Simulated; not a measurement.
# NaMoO2: a scan of the volume

This session on NaMoO2 sets out to follow the energy without spin against volume.

Method: DFT PBE, scalar-relativistic, plane waves, PAW.

1 further run of the same task is left out (set aside as unsound or not needed).

### 1 The system as given

The structure is trigonal, space group R-3m (No. 166). Conventional cell: a = 3.234 Å, b = 3.234 Å, c = 15.658 Å, α = 90.00°, β = 90.00°, γ = 120.00°. Around Na (site symmetry -3m) lie 6 O at 2.42 Å. Around Mo (site symmetry -3m) lie 6 O at 2.15 Å. O (site symmetry 3m) has 3 Mo at 2.15 Å and 3 Na at 2.42 Å as nearest neighbours.

Coordinates:

```
CELL_PARAMETERS angstrom
1.61678 0.93345 5.21932
-1.61678 0.93345 5.21932
0.00000 -1.86689 5.21932
ATOMIC_POSITIONS crystal
Na 0.50000 0.50000 0.50000
Mo 0.00000 0.00000 0.00000
O 0.26510 0.26510 0.26510
O 0.73490 0.73490 0.73490
```

Source of the structure: the Materials Project (structure only). It is taken as it stands there.

### 2 The base run, which the others are set against

input.yaml reads:

```yaml
crystal:
  lattice:
    - [1.616775398, 0.9334457113, 5.2193168099]
    - [-1.616775398, 0.9334457113, 5.2193168099]
    - [0.0, -1.8668914225, 5.2193168099]
  atoms:
    - { symbol: Na, position: [0.5, 0.5, 0.5] }
    - { symbol: Mo, position: [0.0, 0.0, 0.0], spin: 1.88 }
    - { symbol: O, position: [0.26510395, 0.26510395, 0.26510395], spin: 0.14 }
    - { symbol: O, position: [0.73489605, 0.73489605, 0.73489605], spin: 0.14 }
basis:
  ecutwfc: 420
kpoints:
  mp_grid: { grid: [12, 12, 12] }
hamiltonian:
  xc: pbe
scf:
  occupations: { method: gaussian, width: 0.01 }
output:
  forces: true
  stress: true
  eigenvalues: true
  populations: true
  write_density: true
  write_potential: true
  elf: true
  volumetric_format: npy
magnetization:
  spin_polarized: true
```

It was run beforehand and gave: -1894.5022 eV/atom at zero smearing, pressure 3.32 GPa, largest force 0.080 eV/Å, gap on the mesh 0.17 eV, site moments Mo +1.72, O +0.12 (×2) μB, in 25 SCF cycles and 2.3 min.

### 3 V/V0 = 0.8, start: no spin polarisation

input.yaml reads:

```yaml
crystal:
  lattice:
    - [1.5008813268, 0.866534238, 4.8451845248]
    - [-1.5008813268, 0.866534238, 4.8451845248]
    - [0.0, -1.7330684761, 4.8451845248]
  atoms:
    - { symbol: Na, position: [0.5, 0.5, 0.5] }
    - { symbol: Mo, position: [0.0, 0.0, 0.0] }
    - { symbol: O, position: [0.26510395, 0.26510395, 0.26510395] }
    - { symbol: O, position: [0.73489605, 0.73489605, 0.73489605] }
basis:
  ecutwfc: 420
kpoints:
  mp_grid: { grid: [12, 12, 12] }
hamiltonian:
  xc: pbe
scf:
  occupations: { method: gaussian, width: 0.01 }
  lower_state_search: "off"
output:
  forces: true
  stress: true
  eigenvalues: true
  write_density: true
  write_potential: true
  elf: true
  volumetric_format: npy
```

The run is started by

```sh
$ dft run input.yaml --threads 1 --pin off --max-ram 2560MiB --backend cpu --events-out ev --progress --plain --runs-dir out
```

### 4 V/V0 = 0.86, start: no spin polarisation

Changes to input.yaml since step 3:

```diff
@@ -2,5 +2,5 @@
   lattice:
-    - [1.5008813268, 0.866534238, 4.8451845248]
-    - [-1.5008813268, 0.866534238, 4.8451845248]
-    - [0.0, -1.7330684761, 4.8451845248]
+    - [1.5375025419, 0.8876775064, 4.9634060933]
+    - [-1.5375025419, 0.8876775064, 4.9634060933]
+    - [0.0, -1.7753550128, 4.9634060933]
   atoms:
```

### 5 V/V0 = 0.92, start: no spin polarisation

Changes to input.yaml since step 4:

```diff
@@ -2,5 +2,5 @@
   lattice:
-    - [1.5375025419, 0.8876775064, 4.9634060933]
-    - [-1.5375025419, 0.8876775064, 4.9634060933]
-    - [0.0, -1.7753550128, 4.9634060933]
+    - [1.5724576866, 0.9078588687, 5.0762492098]
+    - [-1.5724576866, 0.9078588687, 5.0762492098]
+    - [0.0, -1.8157177373, 5.0762492098]
   atoms:
@@ -23,5 +23 @@
   eigenvalues: true
-  write_density: true
-  write_potential: true
-  elf: true
-  volumetric_format: npy
```

### 6 V/V0 = 0.96, start: no spin polarisation

Changes to input.yaml since step 5:

```diff
@@ -2,5 +2,5 @@
   lattice:
-    - [1.5724576866, 0.9078588687, 5.0762492098]
-    - [-1.5724576866, 0.9078588687, 5.0762492098]
-    - [0.0, -1.8157177373, 5.0762492098]
+    - [1.5949244032, 0.9208300336, 5.1487768545]
+    - [-1.5949244032, 0.9208300336, 5.1487768545]
+    - [0.0, -1.8416600671, 5.1487768545]
   atoms:
```

### 7 V/V0 = 1.04, start: no spin polarisation

Changes to input.yaml since step 6:

```diff
@@ -2,5 +2,5 @@
   lattice:
-    - [1.5949244032, 0.9208300336, 5.1487768545]
-    - [-1.5949244032, 0.9208300336, 5.1487768545]
-    - [0.0, -1.8416600671, 5.1487768545]
+    - [1.6380511984, 0.9457293003, 5.2879999075]
+    - [-1.6380511984, 0.9457293003, 5.2879999075]
+    - [0.0, -1.8914586006, 5.2879999075]
   atoms:
```

### 8 V/V0 = 1.1, start: no spin polarisation

Changes to input.yaml since step 7:

```diff
@@ -2,5 +2,5 @@
   lattice:
-    - [1.6380511984, 0.9457293003, 5.2879999075]
-    - [-1.6380511984, 0.9457293003, 5.2879999075]
-    - [0.0, -1.8914586006, 5.2879999075]
+    - [1.6689650945, 0.9635774466, 5.3877969591]
+    - [-1.6689650945, 0.9635774466, 5.3877969591]
+    - [0.0, -1.9271548932, 5.3877969591]
   atoms:
```

### 9 V/V0 = 1.18, start: no spin polarisation

Changes to input.yaml since step 8:

```diff
@@ -2,5 +2,5 @@
   lattice:
-    - [1.6689650945, 0.9635774466, 5.3877969591]
-    - [-1.6689650945, 0.9635774466, 5.3877969591]
-    - [0.0, -1.9271548932, 5.3877969591]
+    - [1.7084818173, 0.9863924371, 5.5153658816]
+    - [-1.7084818173, 0.9863924371, 5.5153658816]
+    - [0.0, -1.9727848742, 5.5153658816]
   atoms:
```

(Steps that only read results are left out.)

What results come out of these runs, taken together? Wanted: lowest point, start “no spin polarisation”.

**Answer**, as computed:

| quantity | value |
| --- | --- |
| lowest point, start “no spin polarisation” | V/V0 = 0.96 |

What this shows: For the start “no spin polarisation” the lowest point lies at V/V0 = 0.96. The pressure passes through zero near V/V0 = 0.959, about 11.33 Å³/atom. The base cell is magnetic, so this curve without spin is not the ground state's. Spin polarisation is off in the runs that give these values; a magnetic solution could lie lower.

Time and hardware: 8 of the runs behind this (PBE single point; inputs of 4 atoms) took 6.5 s to 2.9 min of wall time each (median 7.9 s), on one thread of Arm Neoverse V1 or Arm Neoverse V2. The hosts were shared, and the program was a development build.
